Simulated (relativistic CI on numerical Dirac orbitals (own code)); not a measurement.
# Pa: one ion under different settings

Aim: see what numerical and physical settings do to the SCF, the total energy and the lowest levels of Pa.

Method: Dirac-Coulomb-Breit CI, KLI orbitals optimised for each configuration, model QED (radiative potential, 1s self-energy scaled to tabulated hydrogen-like ionisation energies), numerical settings as typed. Code: relativistic CI on numerical Dirac orbitals (own code) version 3.

**1. The atom as given**

```
ion            : Pa (Pa I)
nuclear charge : 91
electrons      : 91
isotope        : A = 231
```

**2. Usual settings**

The run's settings:

```ini
atom Pa  Z=91  charge=0  electrons=91
nucleus A=231  rms_radius_fm=5.6995
hamiltonian dirac-coulomb  breit=on  qed=on  c_scale=1
orbitals kli  potential=per-configuration
slater_scale 1
correlation none
mixing on
grid step=0.0125 r_max=323.6
scf mixing=0.4 start=green max_iterations=150 tolerance=2e-08 node_fill=0.05
configurations
  [Rn] 5f2 6d 7s2
  [Rn] 5f 6d2 7s2
  [Rn] 6d3 7s2
  [Rn] 5f2 7s2 7p
  [Rn] 5f 6d 7s2 7p
end
```

Launch:

```sh
$ python run_levels.py task.json out
```

One command runs all members of the session, one after another, from task.json.

Main fields of the result record, rounded:

```text
{
  "status": "converged",
  "levels [i, E_cm, J2, conf, term, w_term, w_jj]": [
    [0, 0, 7, "5f 6d2", "4H*", 0.6785, 0.7705],
    [1, 2043.77, 9, "5f 6d2", "4I*", 0.7562, 0.8475],
    [2, 2102.4132, 11, "5f2 6d", "4K", 0.7321, 0.9728],
    [3, 2790.3378, 9, "5f 6d2", "4H*", 0.6654, 0.8466],
    [4, 4325.2982, 5, "5f2 6d", "4G", 0.6841, 0.6603],
    [5, 4353.1585, 9, "5f2 6d", "4I", 0.4781, 0.7176],
    [6, 4633.4039, 11, "5f 6d2", "4I*", 0.7273, 0.8375],
    [7, 4899.6883, 7, "5f 6d2", "2G*", 0.3454, 0.5554],
    [8, 5082.2086, 1, "5f 6d2", "4D*", 0.6226, 0.7888],
    [9, 5726.1707, 7, "5f2 6d", "4H", 0.6589, 0.7039],
    [10, 5739.9232, 13, "5f2 6d", "4K", 0.9074, 0.5599],
    [11, 5817.8744, 11, "5f 6d2", "4H*", 0.7081, 0.2835],
    [12, 5821.2317, 9, "5f2 6d", "2H", 0.5418, 0.6133],
    [13, 6215.3049, 11, "5f2 6d", "2H", 0.3776, 0.4746],
    "... 16 more rows left out ..."
  ],
  "total_energy [Ha]": -27212.83774,
  "n_levels_all": 389,
  "overlap": 1.42495e-11,
  "scf_iterations": [21, 15, 12, 14, 14],
  "orbital_energies [Ha]": {"1s": -4135.1, "2s": -769.022, "2p1/2": -741.753, "2p3/2": -608.879, "3s": -193.496, "3p1/2": -180.985, "3p3/2": -150.468, "3d3/2": -130.392, "3d5/2": -124.165, "4s": -49.1697, "4p1/2": -43.5227, "4p3/2": -35.6116, "4d3/2": -26.547, "4d5/2": -25.0856, "4f5/2": -13.1898, "4f7/2": -12.8135, "5s": -10.8822, "5p1/2": -8.71473, "5p3/2": -6.8913, "5d3/2": -3.7157, "5d5/2": -3.44834, "6s": -1.83947, "6p1/2": -1.22229, "6p3/2": -0.92711, "7s": -0.341724, "5f5/2": -0.270612, "5f7/2": -0.24628, "6d3/2": -0.28351, "6d5/2": -0.267565},
  "configurations [conf, odd, states, E_av_Ha, breit_Ha, qed_Ha]": [
    ["5f2 6d", 0, 910, -27274.17629, 36.09, 25.35],
    ["5f 6d2", 1, 630, -27274.19958, 36.1, 25.35],
    ["6d3", 0, 120, -27274.12759, 36.1, 25.35],
    ["5f2 7p", 1, 546, -27274.14423, 36.09, 25.35],
    ["5f 6d 7p", 0, 840, -27274.14348, 36.1, 25.35]
  ],
  "scf_steps of the first configuration [iteration, E_Ha, residual, outer_eigenvalue_Ha]": [
    [1, -27259.54773, 1.81, -0.185],
    [2, -27270.95892, 0.784, -0.1911],
    [3, -27273.30868, 0.543, -0.3079],
    [4, -27274.06787, 0.203, -0.3067],
    [5, -27274.17136, 0.058, -0.2785],
    [6, -27274.17621, 0.0437, -0.2758],
    [7, -27274.17604, 0.0425, -0.2779],
    [8, -27274.17556, 0.0371, -0.2898],
    [9, -27274.17583, 0.0196, -0.3163],
    [10, -27274.17582, 0.0196, -0.3165],
    [11, -27274.17631, 0.00386, -0.3357],
    [12, -27274.17631, 0.00297, -0.3371],
    [13, -27274.17628, 0.00011, -0.3417],
    [14, -27274.17628, 5.99e-05, -0.3417],
    [15, -27274.17629, 2.31e-06, -0.3417],
    [16, -27274.17629, 1.16e-06, -0.3417],
    [17, -27274.17629, 9.36e-07, -0.3417],
    [18, -27274.17629, 1.2e-07, -0.3417],
    [19, -27274.17629, 7.77e-08, -0.3417],
    [20, -27274.17629, 2.12e-08, -0.3417],
    [21, -27274.17629, 3.71e-09, -0.3417]
  ]
}
```

It took 1.6 s on 1 thread, shared host.

**3. Slater scale 0.6, grid step 0.008**

Changes to the settings of step 2:

```diff
@@ -4,6 +4,6 @@
 orbitals kli  potential=per-configuration
-slater_scale 1
+slater_scale 0.6
 correlation none
 mixing on
-grid step=0.0125 r_max=323.6
+grid step=0.008 r_max=323.6
 scf mixing=0.4 start=green max_iterations=150 tolerance=2e-08 node_fill=0.05
```

Result record:

```text
{
  "status": "converged",
  "levels [i, E_cm, J2, conf, term, w_term]": [
    [0, 0, 7, "5f 6d2", "4H*", 0.6591],
    [1, 1106.6437, 9, "5f 6d2", "4I*", 0.7638],
    [2, 2583.8309, 11, "5f2 6d", "4K", 0.6964],
    [3, 2589.4066, 9, "5f 6d2", "4H*", 0.6686],
    [4, 2985.4424, 1, "5f 6d2", "4D*", 0.4886],
    [5, 3679.3383, 11, "5f 6d2", "4I*", 0.7546],
    [6, 4121.2149, 7, "5f 6d2", "2F*", 0.3686],
    [7, 4326.9071, 9, "5f2 6d", "4I", 0.6306],
    "... 22 more rows left out ..."
  ],
  "total_energy [Ha]": -27212.815286,
  "n_levels_all": 389,
  "overlap": 3.87991e-12,
  "scf_iterations": [20, 15, 12, 14, 14],
  "orbital_energies [Ha]": {"1s": -4135.1, "2s": -769.022, "2p1/2": -741.753, "2p3/2": -608.879, "3s": -193.496, "3p1/2": -180.985, "3p3/2": -150.468, "3d3/2": -130.392, "3d5/2": -124.165, "4s": -49.1697, "4p1/2": -43.5227, "4p3/2": -35.6116, "4d3/2": -26.547, "4d5/2": -25.0856, "4f5/2": -13.1898, "4f7/2": -12.8135, "5s": -10.8822, "5p1/2": -8.71473, "5p3/2": -6.8913, "5d3/2": -3.7157, "5d5/2": -3.44834, "6s": -1.83947, "6p1/2": -1.22229, "6p3/2": -0.92711, "7s": -0.341725, "5f5/2": -0.270612, "5f7/2": -0.246281, "6d3/2": -0.28351, "6d5/2": -0.267565},
  "configurations [conf, odd, states, E_av_Ha, breit_Ha, qed_Ha]": [
    ["5f2 6d", 0, 910, -27274.17649, 36.09, 25.35],
    ["5f 6d2", 1, 630, -27274.19978, 36.1, 25.35],
    ["6d3", 0, 120, -27274.12779, 36.1, 25.35],
    ["5f2 7p", 1, 546, -27274.14443, 36.09, 25.35],
    ["5f 6d 7p", 0, 840, -27274.14367, 36.1, 25.35]
  ],
  "scf_steps of the first configuration [iteration, E_Ha, residual, outer_eigenvalue_Ha]": [
    [1, -27259.54793, 1.81, -0.185],
    [2, -27270.95912, 0.784, -0.1911],
    [3, -27273.30888, 0.543, -0.3079],
    [4, -27274.06812, 0.203, -0.3067],
    [5, -27274.17173, 0.0574, -0.2784],
    [6, -27274.17647, 0.0435, -0.2759],
    [7, -27274.17629, 0.0422, -0.2782],
    [8, -27274.1757, 0.0364, -0.2916],
    [9, -27274.17603, 0.0194, -0.3167],
    [10, -27274.17602, 0.0194, -0.3168],
    [11, -27274.1765, 0.00384, -0.3357],
    [12, -27274.17651, 0.00277, -0.3374],
    [13, -27274.17648, 0.000108, -0.3417],
    [14, -27274.17648, 5.31e-05, -0.3417],
    [15, -27274.17649, 1.83e-06, -0.3417],
    [16, -27274.17649, 1.06e-06, -0.3417],
    [17, -27274.17649, 9.45e-07, -0.3417],
    [18, -27274.17649, 1.38e-07, -0.3417],
    [19, -27274.17649, 8.26e-08, -0.3417],
    [20, -27274.17649, 1.02e-08, -0.3417]
  ]
}
```

It took 2.5 s on 1 thread, shared host.

**4. Breit term off**

The run's settings:

```ini
atom Pa  Z=91  charge=0  electrons=91
nucleus A=231  rms_radius_fm=5.6995
hamiltonian dirac-coulomb  breit=off  qed=on  c_scale=1
orbitals kli  potential=per-configuration
slater_scale 1
correlation none
mixing on
grid step=0.0125 r_max=323.6
scf mixing=0.4 start=green max_iterations=150 tolerance=2e-08 node_fill=0.05
configurations
  [Rn] 5f2 6d 7s2
  [Rn] 5f 6d2 7s2
  [Rn] 6d3 7s2
  [Rn] 5f2 7s2 7p
  [Rn] 5f 6d 7s2 7p
end
```

Result record:

```text
{
  "status": "converged",
  "levels [i, E_cm, J2, conf, term, w_term]": [
    [0, 0, 7, "5f 6d2", "4H*", 0.6787],
    [1, 2028.2086, 9, "5f 6d2", "4I*", 0.7666],
    [2, 2721.891, 11, "5f2 6d", "4K", 0.7282],
    [3, 2885.9676, 9, "5f 6d2", "4H*", 0.6733],
    [4, 4731.8037, 11, "5f 6d2", "4I*", 0.7387],
    [5, 4906.7986, 5, "5f2 6d", "4G", 0.6663],
    [6, 4933.0424, 9, "5f2 6d", "4I", 0.4891],
    [7, 5036.6399, 7, "5f 6d2", "2G*", 0.3352],
    "... 22 more rows left out ..."
  ],
  "total_energy [Ha]": -27248.933805,
  "n_levels_all": 389,
  "overlap": 1.42495e-11,
  "scf_iterations": [21, 15, 12, 14, 14],
  "orbital_energies [Ha]": {"1s": -4135.1, "2s": -769.022, "2p1/2": -741.753, "2p3/2": -608.879, "3s": -193.496, "3p1/2": -180.985, "3p3/2": -150.468, "3d3/2": -130.392, "3d5/2": -124.165, "4s": -49.1697, "4p1/2": -43.5227, "4p3/2": -35.6116, "4d3/2": -26.547, "4d5/2": -25.0856, "4f5/2": -13.1898, "4f7/2": -12.8135, "5s": -10.8822, "5p1/2": -8.71473, "5p3/2": -6.8913, "5d3/2": -3.7157, "5d5/2": -3.44834, "6s": -1.83947, "6p1/2": -1.22229, "6p3/2": -0.92711, "7s": -0.341724, "5f5/2": -0.270612, "5f7/2": -0.24628, "6d3/2": -0.28351, "6d5/2": -0.267565},
  "configurations [conf, odd, states, E_av_Ha, breit_Ha, qed_Ha]": [
    ["5f2 6d", 0, 910, -27274.17629, 0, 25.35],
    ["5f 6d2", 1, 630, -27274.19958, 0, 25.35],
    ["6d3", 0, 120, -27274.12759, 0, 25.35],
    ["5f2 7p", 1, 546, -27274.14423, 0, 25.35],
    ["5f 6d 7p", 0, 840, -27274.14348, 0, 25.35]
  ],
  "scf_steps of the first configuration [iteration, E_Ha, residual, outer_eigenvalue_Ha]": [
    [1, -27259.54773, 1.81, -0.185],
    [2, -27270.95892, 0.784, -0.1911],
    [3, -27273.30868, 0.543, -0.3079],
    [4, -27274.06787, 0.203, -0.3067],
    [5, -27274.17136, 0.058, -0.2785],
    [6, -27274.17621, 0.0437, -0.2758],
    [7, -27274.17604, 0.0425, -0.2779],
    [8, -27274.17556, 0.0371, -0.2898],
    [9, -27274.17583, 0.0196, -0.3163],
    [10, -27274.17582, 0.0196, -0.3165],
    [11, -27274.17631, 0.00386, -0.3357],
    [12, -27274.17631, 0.00297, -0.3371],
    [13, -27274.17628, 0.00011, -0.3417],
    [14, -27274.17628, 5.99e-05, -0.3417],
    [15, -27274.17629, 2.31e-06, -0.3417],
    [16, -27274.17629, 1.16e-06, -0.3417],
    [17, -27274.17629, 9.36e-07, -0.3417],
    [18, -27274.17629, 1.2e-07, -0.3417],
    [19, -27274.17629, 7.77e-08, -0.3417],
    [20, -27274.17629, 2.12e-08, -0.3417],
    [21, -27274.17629, 3.71e-09, -0.3417]
  ]
}
```

Wall time 1.5 s (1 thread, shared host).

**5. Slater scale 1.2, nuclear radius 6.2695, potential mixing 0.1**

The run's settings:

```ini
atom Pa  Z=91  charge=0  electrons=91
nucleus A=231  rms_radius_fm=6.2695
hamiltonian dirac-coulomb  breit=on  qed=on  c_scale=1
orbitals kli  potential=per-configuration
slater_scale 1.2
correlation none
mixing on
grid step=0.0125 r_max=323.6
scf mixing=0.1 start=green max_iterations=150 tolerance=2e-08 node_fill=0.05
configurations
  [Rn] 5f2 6d 7s2
  [Rn] 5f 6d2 7s2
  [Rn] 6d3 7s2
  [Rn] 5f2 7s2 7p
  [Rn] 5f 6d 7s2 7p
end
```

Result record:

```text
{
  "status": "converged",
  "levels [i, E_cm, J2, conf, term, w_term]": [
    [0, 0, 7, "5f 6d2", "4H*", 0.6812],
    [1, 1888.8592, 11, "5f2 6d", "4K", 0.7467],
    [2, 2484.135, 9, "5f 6d2", "4I*", 0.6029],
    [3, 2923.8364, 9, "5f 6d2", "4H*", 0.5448],
    [4, 4265.6435, 9, "5f2 6d", "2H", 0.4742],
    [5, 4279.2997, 5, "5f2 6d", "4G", 0.7036],
    [6, 5086.2888, 11, "5f 6d2", "4I*", 0.6477],
    [7, 5220.7796, 7, "5f 6d2", "2G*", 0.3935],
    "... 22 more rows left out ..."
  ],
  "total_energy [Ha]": -27210.558376,
  "n_levels_all": 389,
  "overlap": 1.42519e-11,
  "scf_iterations": [65, 27, 21, 26, 16],
  "orbital_energies [Ha]": {"1s": -4134.19, "2s": -768.87, "2p1/2": -741.743, "2p3/2": -608.884, "3s": -193.461, "3p1/2": -180.983, "3p3/2": -150.47, "3d3/2": -130.393, "3d5/2": -124.166, "4s": -49.1602, "4p1/2": -43.5222, "4p3/2": -35.6122, "4d3/2": -26.5475, "4d5/2": -25.0861, "4f5/2": -13.1902, "4f7/2": -12.814, "5s": -10.8799, "5p1/2": -8.71472, "5p3/2": -6.89153, "5d3/2": -3.71589, "5d5/2": -3.44852, "6s": -1.83907, "6p1/2": -1.22234, "6p3/2": -0.9272, "7s": -0.341723, "5f5/2": -0.270715, "5f7/2": -0.24638, "6d3/2": -0.283571, "6d5/2": -0.267624},
  "configurations [conf, odd, states, E_av_Ha, breit_Ha, qed_Ha]": [
    ["5f2 6d", 0, 910, -27271.82997, 36.08, 25.3],
    ["5f 6d2", 1, 630, -27271.85321, 36.09, 25.3],
    ["6d3", 0, 120, -27271.78117, 36.09, 25.3],
    ["5f2 7p", 1, 546, -27271.79789, 36.08, 25.3],
    ["5f 6d 7p", 0, 840, -27271.79708, 36.09, 25.3]
  ],
  "scf_steps of the first configuration [iteration, E_Ha, residual, outer_eigenvalue_Ha]": [
    [1, -27257.20706, 1.81, -0.1849],
    [2, -27261.63018, 1.56, -0.1865],
    [3, -27269.68537, 0.585, -0.1988],
    [4, -27269.45573, 0.719, -0.1835],
    [5, -27271.42782, 0.379, -0.3109],
    [6, -27271.35783, 0.599, -0.4456],
    [7, -27271.32754, 0.641, -0.4738],
    [8, -27271.72648, 0.296, -0.3608],
    [9, -27271.73119, 0.291, -0.3589],
    [10, -27271.68827, 0.342, -0.3745],
    ["...", "...", "...", "..."],
    [56, -27271.82997, 4.49e-07, -0.3417],
    [57, -27271.82997, 5.58e-07, -0.3417],
    [58, -27271.82997, 4.99e-07, -0.3417],
    [59, -27271.82997, 2.77e-07, -0.3417],
    [60, -27271.82997, 2.56e-07, -0.3417],
    [61, -27271.82997, 9.99e-08, -0.3417],
    [62, -27271.82997, 2.29e-08, -0.3417],
    [63, -27271.82997, 2.88e-08, -0.3417],
    [64, -27271.82997, 3.11e-08, -0.3417],
    [65, -27271.82997, 1.49e-08, -0.3417]
  ]
}
```

Wall time 2.6 s (1 thread, shared host).

The changed nuclear radius is not that of the isotope named.

(Part 1 of 2 ends here.)
